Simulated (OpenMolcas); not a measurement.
# HF/ANO-XS-MB (DKH2) run of C12H10 (acenaphthene)

Aim: the energy of C12H10 (acenaphthene). 

The calculation is run with OpenMolcas 26.06.

### Step 1. The molecule

C12H10: 22 atoms, total charge 0, spin state singlet. As SMILES, `c1cc2c3c(cccc3c1)CC2`. Geometry: relaxed at GFN2-xTB.

Some bond lengths: C1–C2 1.410 Å, C2–C3 1.367 Å, C3–C4 1.404 Å, C4–C5 1.404 Å, C5–C6 1.367 Å, C6–C7 1.410 Å, C7–C8 1.371 Å, C4–C9 1.402 Å, C8–C9 1.411 Å, C1–C10 1.372 Å, C9–C10 1.412 Å, C5–C11 1.504 Å, C3–C12 1.504 Å, C11–C12 1.550 Å, C1–H13 1.081 Å, C2–H14 1.080 Å. Some angles: C1–C2–C3 118.6°, C2–C1–C10 122.6°, C2–C3–C4 118.8°, C2–C3–C12 132.5°, C4–C3–C12 108.7°, C3–C4–C5 112.4°, C3–C4–C9 123.8°, C5–C4–C9 123.8°, C4–C5–C6 118.7°, C4–C5–C11 108.7°.

### Step 2. A single-point energy at HF/ANO-XS-MB (DKH2)

The input, step1.inp:

```
&GATEWAY
 Coord
 22
 angstrom
 C        1.099840      -2.484660       0.347400
 C        1.841960      -1.478850      -0.305150
 C        1.273000      -0.246980      -0.466820
 C       -0.025620      -0.033140       0.022380
 C       -0.477880       1.275130      -0.214220
 C       -1.729740       1.624050       0.208350
 C       -2.515300       0.655100       0.865230
 C       -2.072820      -0.622000       1.098110
 C       -0.785480      -1.015260       0.673450
 C       -0.169040      -2.276110       0.824400
 C        0.603510       2.037190      -0.929080
 C        1.764990       1.024670      -1.101160
 H        1.557350      -3.456220       0.471480
 H        2.837920      -1.697650      -0.662000
 H       -2.127510       2.616450       0.051840
 H       -3.504430       0.939590       1.196370
 H       -2.706080      -1.335160       1.606410
 H       -0.704350      -3.074560       1.318430
 H        0.915600       2.905050      -0.344560
 H        0.247200       2.404340      -1.893510
 H        2.676290       1.374680      -0.612280
 H        2.000580       0.864340      -2.155080
 Basis=ANO-XS-MB
 Group=NoSym

&SEWARD
 Relativistic=R02E00

&SCF
 PrOrbitals=0
```

On the command line:

```sh
export MOLCAS_MEM=1860
pymolcas step1.inp > step1.log
```

Output:

```text
--- Start Module: gateway ---
[...]
--- Stop Module: gateway /rc=_RC_ALL_IS_WELL_ ---
--- Start Module: seward ---
[...]
      Basis functions           70
--- Stop Module: seward /rc=_RC_ALL_IS_WELL_ ---
[...]
--- Start Module: scf ---
[...]
       Convergence after  12 Iterations
[...]
::    Total SCF energy                               -459.2920590815
[...]
      Total spin, S                                     0.0000000000
[...]
      Total electronic charge=   82.000000
      Total            charge=   -0.000000
[...]
      Dipole Moment (debye):
      Origin of the operator (angstrom)=   -0.0851   -0.1099    0.0730
                   X=  5.0309E-01               Y=  6.5026E-01               Z= -4.3165E-01           Total=  9.2858E-01
      Quadrupole Moment (debye*angstrom):
[...]
--- Stop Module: scf /rc=_RC_ALL_IS_WELL_ ---
[...]
```

Run time: 5.7 s. Hardware: 1 thread of Arm Neoverse V1, shared host; peak memory 0.42 GiB.

### Step 3. Results

At HF/ANO-XS-MB (DKH2):

```
     quantity          value
 total energy  -459.29206 Eh
dipole moment         0.93 D
  HOMO energy      -10.52 eV
  LUMO energy        0.09 eV
HOMO–LUMO gap       10.61 eV
```

**Reading.** Mulliken charges run from -0.49 on C11 to +0.27 on H13.
